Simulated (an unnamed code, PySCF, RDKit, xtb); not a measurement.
# Solving GaSiHOF, step by step, part 2 of 2

Only the formula GaSiHOF is given (odd number of electrons). Aim: find the structure of lowest free energy at 298.15 K, then its properties.

xtb, the unnamed code and PySCF; isolated molecules. Earlier steps stand in the parts before.

## 11. c936a at MP2/def2-TZVPP

Input file input.yaml:

```yaml
crystal:
  periodic: [false, false, false]
  atoms:
    - symbol: F
      position_ang: [0.795985, -1.571104, -2.318403]
    - symbol: Ga
      position_ang: [-0.808097, 2.221483, -2.151081]
    - symbol: O
      position_ang: [-0.006561, 0.858541, -3.062696]
    - symbol: Si
      position_ang: [0.789576, -0.489156, -3.541130]
    - symbol: H
      position_ang: [0.059224, -1.151289, -4.679628]
basis:
  gaussian:
    orbitals: def2-TZVPP
total_charge: 0
magnetization:
  spin_polarized: true
  initial_magnetization: 1
correlation:
  method: mp2
  frozen_orbitals: {H: 0, O: 1, Si: 5, F: 1, Ga: 9}
```

On the command line:

```
$ dft run input.yaml --threads 1 --pin off --max-ram 2610MiB --events-out events.jsonl --progress --plain --runs-dir runs
```

Log:

```text
Warning: RAYON_NUM_THREADS=1 ignored (pool sized by the plan → 1); use --threads N
Functional definition: HF
  name "HF"
  exchange = exact_x
  correlation = 0
1053 factors; integrals over basis functions are off by at most 9.3e-4 eV
mean field evaluation 1: about -64956.3901 eV, gradient 3.5e1 eV
mean field evaluation 2: about -64956.3959 eV, gradient 3.5e1 eV
mean field evaluation 4: about -64961.1114 eV, gradient 3.2e0 eV
mean field evaluation 8: about -64961.2285 eV, gradient 2.0e-1 eV
mean field evaluation 16: about -64961.2272 eV, gradient 1.8e-1 eV
mean field -64961.22939685 eV, -2387.2811480316 hartree, gradient 9.5e-6 eV, S^2 0.755224; 2 other end points of the search recorded, 0 dependent functions left out
16 core orbitals not correlated: weight in the atoms' cores, before any rotation towards them, 1.000 or more for the frozen orbitals, at most 0.000 for the correlated occupied ones
reference -64961.22939685 eV, -2387.2811480316 hartree; 16, 15 occupied and 134, 135 virtual orbitals, 1053 factors
second order -21.15078479 eV of doubles, -0.00000000 eV of singles
Total energy: -64982.38018164 eV, -2388.0584250361 hartree
```

Wall time 14 s (1 thread of Intel Xeon Platinum 8259CL at 2.50GHz (Skylake/Cascade Lake), shared host).

## 12. c262d at CCSD(T)/def2-SVP

Input file input.yaml:

```yaml
crystal:
  periodic: [false, false, false]
  atoms:
    - {symbol: F, position_ang: [-0.801928, -1.670454, -0.371886]}
    - {symbol: Ga, position_ang: [-1.545087, -3.365668, -0.202250]}
    - {symbol: O, position_ang: [-1.065391, -1.516353, -2.890206]}
    - {symbol: Si, position_ang: [-1.757053, -2.972596, -3.157343]}
    - {symbol: H, position_ang: [-0.856745, -1.334718, -1.931003]}
basis:
  gaussian:
    orbitals: def2-SVP
magnetization:
  spin_polarized: true
  initial_magnetization: 1
correlation:
  method: ccsd_t
  frozen_orbitals: {H: 0, O: 1, Si: 5, F: 1, Ga: 9}
scf:
  omitted_lower_state_checks: [cluster_reference]
```

On the command line:

```
$ dft run input.yaml --threads 1 --pin off --max-ram 2610MiB --events-out events.jsonl --progress --plain --runs-dir runs
```

Log, shortened:

```text
Warning: RAYON_NUM_THREADS=1 ignored (pool sized by the plan → 1); use --threads N
[... 2 set-up lines as earlier in the session ...]
[...]
794 factors; integrals over basis functions are off by at most 1.2e-3 eV
[...]
mean field -64943.20573552 eV, -2386.6187906946 hartree, gradient 5.2e-6 eV, S^2 0.822193; 5 other end points of the search recorded, 0 dependent functions left out
16 core orbitals not correlated: weight in the atoms' cores, before any rotation towards them, 1.000 or more for the frozen orbitals, at most 0.000 for the correlated occupied ones
reference -64943.20573552 eV, -2386.6187906946 hartree; 16, 15 occupied and 51, 52 virtual orbitals, 794 factors
second order -17.42799116 eV of doubles, -0.00000000 eV of singles
cycle   1  -17.04674655 eV  change    3.8e-1 eV  update   1.4e-1
[...]
cycle  11  -17.84981167 eV  change    1.6e-5 eV  update   2.5e-5
perturbative correction -0.50741846 eV, -0.0186472843 hartree
Total energy: -64961.56296565 eV, -2387.2934064587 hartree
Checks for a lower state left out: cluster_reference
```

Wall time 28 s (1 thread of Intel Xeon Platinum 8259CL at 2.50GHz (Skylake/Cascade Lake), shared host).

## 13. The ranking

Energies in kcal/mol from c936a; G adds the thermal terms to the CCSD(T)/def2-SVP + MP2/def2-TZVPP - MP2/def2-SVP energy.

```csv
label,SMILES,spin,PBE0-D3(BJ)/def2-SVP,HF/def2-SVP,MP2/def2-SVP,CCSD(T)/def2-SVP + MP2/def2-TZVPP - MP2/def2-SVP,G,share at equilibrium,T1
c936a,F[SiH][O][Ga],doublet,0.0,0.0,0.0,0.0,0.0,100.0 %,0.016
c262d,O[Si].[F][Ga],doublet,34.1,46.9,41.9,40.9,42.7,< 0.1 %,0.021
```

Lowest found: c936a, `F[SiH][O][Ga]`, a doublet of point group C1. Bond lengths: Ga2–O3 1.825 Å, F1–Si4 1.633 Å, O3–Si4 1.637 Å, Si4–H5 1.506 Å. Angles: Ga2–O3–Si4 167.0°, F1–Si4–O3 109.2°, F1–Si4–H5 106.1°, O3–Si4–H5 110.3°.

```xyz
5

F     0.7960   -1.5711   -2.3184
Ga   -0.8081    2.2215   -2.1511
O    -0.0066    0.8585   -3.0627
Si    0.7896   -0.4892   -3.5411
H     0.0592   -1.1513   -4.6796
```

## 14. Density, orbitals and dipole (PBE0/def2-TZVPD)

Input file input.yaml:

```yaml
basis:
  gaussian: {orbitals: def2-TZVPD}
crystal:
  periodic: [false, false, false]
  atoms:
    - symbol: F
      position_ang: [0.795985, -1.571104, -2.318403]
    - symbol: Ga
      position_ang: [-0.808097, 2.221483, -2.151081]
    - symbol: O
      position_ang: [-0.006561, 0.858541, -3.062696]
    - symbol: Si
      position_ang: [0.789576, -0.489156, -3.541130]
    - symbol: H
      position_ang: [0.059224, -1.151289, -4.679628]
magnetization: {spin_polarized: true, initial_magnetization: 1}
hamiltonian: {xc: pbe0}
output: {forces: true, orbitals: {seedname: orbitals}}
```

On the command line:

```
$ dft run input.yaml --threads 1 --pin off --max-ram 2610MiB --events-out events.jsonl --progress --plain --runs-dir runs
```

Log, shortened:

```text
Warning: RAYON_NUM_THREADS=1 ignored (pool sized by the plan → 1); use --threads N
[... 2 set-up lines as earlier in the session ...]
[...]
1152 factors; their error is unknown
[...]
mean field -65025.89007721 eV, -2389.6573842062 hartree, gradient 2.2e-5 eV, S^2 0.752386; 0 other end points of the search recorded, 0 dependent functions left out
[...]
reference -65025.89011519 eV, -2389.6573856018 hartree; 32, 31 occupied and 154, 155 virtual orbitals, 1152 factors
Total energy: -65025.89011519 eV, -2389.6573856018 hartree
Atom 0 at     0.795985    -1.571104    -2.318403 Å, force    -0.020743     0.448490    -0.553074 eV/Å
Atom 1 at    -0.808097     2.221483    -2.151081 Å, force     0.004153    -0.005425     0.004460 eV/Å
Atom 2 at    -0.006561     0.858541    -3.062696 Å, force     0.394610    -0.684202    -0.263662 eV/Å
Atom 3 at     0.789576    -0.489156    -3.541130 Å, force    -0.430177     0.206523     0.689845 eV/Å
Atom 4 at     0.059224    -1.151289    -4.679628 Å, force     0.052158     0.034615     0.122430 eV/Å
Dipole moment:    -0.208439     0.479094    -0.001991 e Å
```

Run time: 17 s. Hardware: 1 thread of Intel Xeon Platinum 8259CL at 2.50GHz (Skylake/Cascade Lake), shared host; peak memory 0.59 GiB.

## 15. Frequencies after a tight-binding relaxation (GFN2-xTB)

Input file start.xyz:

```xyz
5
c936a
F      0.795985    -1.571104    -2.318403
Ga    -0.808097     2.221483    -2.151081
O     -0.006561     0.858541    -3.062696
Si     0.789576    -0.489156    -3.541130
H      0.059224    -1.151289    -4.679628
```

On the command line:

```
$ xtb start.xyz --gfn 2 --ohess tight --uhf 1
```

Log, shortened:

```text
* xtb version 6.7.1
[...]
          :  # basis functions                  29          :
[...]
          :  # electrons                        21          :
[...]
          :  Hamiltonian                  GFN2-xTB          :
[...]
          :  net charge                          0          :
          :  unpaired electrons                  1          :
[...]
   *** convergence criteria satisfied after 12 iterations ***
[...]
   *** GEOMETRY OPTIMIZATION CONVERGED AFTER 10 ITERATIONS ***
[...]
   *** convergence criteria satisfied after 3 iterations ***
[...]
         ::                     SUMMARY                     ::
         :::::::::::::::::::::::::::::::::::::::::::::::::::::
         :: total energy             -12.367068427410 Eh    ::
         :: gradient norm              0.001473675649 Eh/a0 ::
         :: HOMO-LUMO gap              2.932118211210 eV    ::
         ::.................................................::
         :: SCC energy               -12.404620822360 Eh    ::
         :: -> isotropic ES            0.056550752265 Eh    ::
         :: -> anisotropic ES          0.000062867065 Eh    ::
         :: -> anisotropic XC         -0.000700486007 Eh    ::
         :: -> dispersion             -0.003223663732 Eh    ::
         :: repulsion energy           0.037552394950 Eh    ::
         :: add. restraining           0.000000000000 Eh    ::
         :: total charge               0.000000000000 e     ::
         :::::::::::::::::::::::::::::::::::::::::::::::::::::
[...]
        11        1.0000           -0.2755467              -7.4980 (HOMO)
        12                         -0.1677935              -4.5659 (LUMO)
[...]
     #   Z          covCN         q      C6AA      α(0)
     1   9 F        0.705    -0.298    12.315     4.144
     2  31 Ga       0.779     0.358   320.736    45.812
     3   8 O        1.524    -0.497    22.941     6.460
     4  14 Si       2.420     0.491   176.519    28.985
     5   1 H        0.920    -0.053     4.178     3.197
[...]
          | TOTAL ENERGY              -12.367068427410 Eh   |
          | TOTAL ENTHALPY            -12.346904502466 Eh   |
          | TOTAL FREE ENERGY         -12.384138393004 Eh   |
          | GRADIENT NORM               0.001473652952 Eh/α |
[...]
```

## 16. Electronic excitations (TD-B3LYP/def2-SVPD)

Input file mol.xyz:

```xyz
5

F      0.795985    -1.571104    -2.318403
Ga    -0.808097     2.221483    -2.151081
O     -0.006561     0.858541    -3.062696
Si     0.789576    -0.489156    -3.541130
H      0.059224    -1.151289    -4.679628
```

Input file input.py:

```python
from pyscf import gto, dft, tdscf

mol = gto.Mole()
mol.atom = 'mol.xyz'
mol.basis = 'def2-svpd'
mol.spin = 1
mol.verbose = 3
mol.max_memory = 1860
mol.charge = 0
mol.build()

ks = dft.UKS(mol)
ks.xc = 'b3lyp'
ks = ks.density_fit(auxbasis='def2-universal-jkfit')
ks.max_cycle = 100
ks.grids.level = 2
ks.kernel()
if not ks.converged:
    ks = ks.newton().run(ks.mo_coeff, ks.mo_occ)

energy = ks.e_tot
print(f'total energy: {energy:.8f} hartree')

td = ks.TDA()
td.nstates = 5
td.kernel()
td.analyze()
roots = td.e * 27.211386
osc = td.oscillator_strength()
print('state   eV      nm      f')
for i, (w, f) in enumerate(zip(roots, osc), 1):
    print('%3d %9.4f %8.1f %9.5f' % (i, w, 1239.842 / w, f))
```

On the command line:

```
$ OMP_NUM_THREADS=1 python input.py
```

Log:

```text
WARN: HOMO -0.173911037677048 >= LUMO -0.173911037677046

converged SCF energy = -2389.72263256759  <S^2> = 0.75193878  2S+1 = 2.0019378
total energy: -2389.72263257 hartree
Excitation energies (eV)
[3.15472117 3.21290152 3.98864121 4.04811846 4.48020862]

** Excitation energies and oscillator strengths **
state   eV      nm      f
  1    3.1547    393.0   0.00187
  2    3.2129    385.9   0.02222
  3    3.9886    310.8   0.01107
  4    4.0481    306.3   0.00028
  5    4.4802    276.7   0.02088
```

The roots found:

| excited state | energy (eV) | strength |
| --- | --- | --- |
| 1 | 3.155 | 0.0019 |
| 2 | 3.213 | 0.0222 |
| 3 | 3.989 | 0.0111 |
| 4 | 4.048 | 0.0003 |
| 5 | 4.480 | 0.0209 |

## 17. The cation at the same geometry (PBE0/def2-TZVPD)

Input file input.yaml:

```yaml
crystal:
  periodic: [false, false, false]
  atoms:
    - {symbol: F, position_ang: [0.795985, -1.571104, -2.318403]}
    - {symbol: Ga, position_ang: [-0.808097, 2.221483, -2.151081]}
    - {symbol: O, position_ang: [-0.006561, 0.858541, -3.062696]}
    - {symbol: Si, position_ang: [0.789576, -0.489156, -3.541130]}
    - {symbol: H, position_ang: [0.059224, -1.151289, -4.679628]}
basis:
  gaussian:
    orbitals: def2-TZVPD
total_charge: 1
hamiltonian:
  xc: pbe0
```

On the command line:

```
$ dft run input.yaml --threads 1 --pin off --max-ram 2610MiB --events-out events.jsonl --progress --plain --runs-dir runs
```

Log:

```text
Warning: RAYON_NUM_THREADS=1 ignored (pool sized by the plan → 1); use --threads N
[... 2 set-up lines as earlier in the session ...]
  parameter a = 0.25
  parameter kappa = 0.804
  parameter beta = 0.06672455060314922
  exchange = (1 - a)*pbe_x(kappa = kappa, mu = beta*pi^2/3) + a*exact_x
  correlation = pbe_c(beta = beta)
1152 factors; their error is unknown
mean field evaluation 1: about -64996.2558 eV, gradient 1.1e2 eV
mean field evaluation 2: about -64814.7315 eV, gradient 2.6e2 eV
mean field evaluation 4: about -65013.0635 eV, gradient 3.9e1 eV
mean field evaluation 8: about -65017.5962 eV, gradient 1.7e0 eV
mean field evaluation 16: about -65017.7900 eV, gradient 1.8e-4 eV
mean field -65017.78998112 eV, -2389.3597111653 hartree, gradient 4.3e-5 eV, S^2 0.000000; 0 other end points of the search recorded, 0 dependent functions left out
reference -65017.79001792 eV, -2389.3597125175 hartree; 31, 31 occupied and 155, 155 virtual orbitals, 1152 factors
Total energy: -65017.79001792 eV, -2389.3597125175 hartree
```

Run time: 6.9 s. Hardware: 1 thread of Intel Xeon Platinum 8259CL at 2.50GHz (Skylake/Cascade Lake), shared host.

Difference from the parent: 8.10 eV. Only this spin of the product was run; a higher spin can lie lower.

## 18. The anion at the same geometry (PBE0/def2-TZVPD)

Changes to input.yaml since step 17:

```diff
@@ -11,4 +11,6 @@
     orbitals: def2-TZVPD
-total_charge: 1
+total_charge: -1
 hamiltonian:
   xc: pbe0
+scf:
+  lower_state_search: "off"
```

On the command line:

```
$ dft run input.yaml --threads 1 --pin off --max-ram 2610MiB --events-out events.jsonl --progress --plain --runs-dir runs
```

Log, shortened:

```text
Warning: RAYON_NUM_THREADS=1 ignored (pool sized by the plan → 1); use --threads N
[... 2 set-up lines as earlier in the session ...]
[...]
1152 factors; their error is unknown
[...]
mean field -65026.39570974 eV, -2389.6759658587 hartree, gradient 4.1e-6 eV, S^2 0.000000; 0 other end points of the search recorded, 0 dependent functions left out
reference -65026.39574602 eV, -2389.6759671922 hartree; 32, 32 occupied and 154, 154 virtual orbitals, 1152 factors
Total energy: -65026.39574602 eV, -2389.6759671922 hartree
Checks for a lower state left out: stability, starts, cluster_reference, orbital_swaps, neighbouring_geometries, increment
```

Run time: 6.3 s. Hardware: 1 thread of Intel Xeon Platinum 8259CL at 2.50GHz (Skylake/Cascade Lake), shared host.

Parent less the species with the added electron: 0.51 eV.

## 19. The quartet at the same geometry (PBE0/def2-TZVPD)

Changes to input.yaml since step 18:

```diff
@@ -9,8 +9,4 @@
 basis:
-  gaussian:
-    orbitals: def2-TZVPD
-total_charge: -1
-hamiltonian:
-  xc: pbe0
-scf:
-  lower_state_search: "off"
+  gaussian: {orbitals: def2-TZVPD}
+magnetization: {spin_polarized: true, initial_magnetization: 3}
+hamiltonian: {xc: {name: PBE0}}
```

On the command line:

```
$ dft run input.yaml --threads 1 --pin off --max-ram 2610MiB --events-out events.jsonl --progress --plain --runs-dir runs
```

Log, shortened:

```text
Warning: RAYON_NUM_THREADS=1 ignored (pool sized by the plan → 1); use --threads N
[... 7 set-up lines as earlier in the session ...]
1152 factors; their error is unknown
mean field evaluation 1: about -65014.1676 eV, gradient 4.8e1 eV
mean field evaluation 2: about -64952.3345 eV, gradient 1.2e2 eV
mean field evaluation 4: about -65021.4603 eV, gradient 1.2e1 eV
mean field evaluation 8: about -65021.8856 eV, gradient 1.5e-1 eV
mean field evaluation 16: about -65022.0753 eV, gradient 5.3e-3 eV
mean field evaluation 32: about -65022.0652 eV, gradient 4.8e-2 eV
mean field -65022.07550250 eV, -2389.5172011710 hartree, gradient 6.8e-6 eV, S^2 3.754969; 2 other end points of the search recorded, 0 dependent functions left out
reference -65022.07553924 eV, -2389.5172025214 hartree; 33, 30 occupied and 153, 156 virtual orbitals, 1152 factors
Total energy: -65022.07553924 eV, -2389.5172025214 hartree
```

It took 49 s on 1 thread of Intel Xeon Platinum 8259CL at 2.50GHz (Skylake/Cascade Lake), shared host; peak memory 0.87 GiB.

It lies 3.81 eV above the doublet.

## 20. Stability of the SCF solution (PBE0/def2-SVP)

mol.xyz is that of step 16.

Input file job.py:

```python
from pyscf import gto, dft

mol = gto.Mole()
mol.atom = 'mol.xyz'
mol.basis = 'def2-svp'
mol.verbose = 3
mol.spin = 1
mol.max_memory = 1860
mol.charge = 0
mol.build()

mf = dft.UKS(mol, xc='pbe0')
mf = mf.density_fit(auxbasis='def2-universal-jkfit')
mf.max_cycle = 100
mf.grids.level = 3
mf.kernel()
if not mf.converged:
    mf = mf.newton().run(mf.mo_coeff, mf.mo_occ)

energy = mf.e_tot
print('Final energy', energy)
mo_i, mo_e, stable_i, stable_e = mf.stability(internal=True, external=True, return_status=True)
print('stable: internal', stable_i, 'external', stable_e)
```

On the command line:

```
$ OMP_NUM_THREADS=1 python job.py
```

Log:

```text
WARN: HOMO -0.172827618894682 >= LUMO -0.172827618894682

converged SCF energy = -2389.07765101929  <S^2> = 0.75186672  2S+1 = 2.0018659
Final energy -2389.0776510192886
<class 'pyscf.df.df_jk.DFUKS'> wavefunction is stable in the internal stability analysis
<class 'pyscf.df.df_jk.DFUKS'> wavefunction is stable in the real -> complex stability analysis
<class 'pyscf.df.df_jk.DFUKS'> wavefunction has an UHF/UKS -> GHF/GKS instability
stable: internal True external False
```

The stability test raises a flag; for an open shell a flag towards a general spinor solution can be the free rotation of the spin.

## 21. Results

The summary covers parts 1 to 2.

| quantity | value |
| --- | --- |
| lowest structure found | F[SiH][O][Ga], doublet, C1 |
| next finalist | O[Si].[F][Ga], doublet, 42.7 kcal/mol higher in G |
| share at equilibrium, among the finalists | 100.0 % |
| funnel | 60 starts, 20 minima at GFN2-xTB, 9 screening runs, 3 rescued, 3 relaxed, 2 ranked |
| harmonic wavenumbers, lowest and highest (PBE0-D3(BJ)/def2-SVP) | 38 and 2129 cm⁻¹ |
| rotational constants, same geometry | 0.5255, 0.04367, 0.04059 cm⁻¹ |
| dipole moment (PBE0/def2-TZVPD) | 2.51 D |
| HOMO energy (highest over α and β) (PBE0/def2-TZVPD) | -5.90 eV |
| LUMO energy (lowest over α and β) (PBE0/def2-TZVPD) | -2.06 eV |
| lowest excitation (TD-B3LYP/def2-SVPD) | 3.15 eV (f = 0.002) |
| strongest of the states computed, same level | 3.21 eV (f = 0.022) |
| vertical ionisation energy (to the singlet cation) | 8.10 eV |
| vertical electron affinity | 0.51 eV |
| vertical quartet less doublet | +3.81 eV |

**Reading.** The search ends on `F[SiH][O][Ga]`. The margin of 42.7 kcal/mol over the next finalist is beyond the usual error of the last level; it says nothing of structures that weren't ranked. The stability test raises a flag; for an open shell a flag towards a general spinor solution can be the free rotation of the spin. The search is not exhaustive (a finite list of starts, one conformer a finalist), so a lower isomer can't be ruled out.
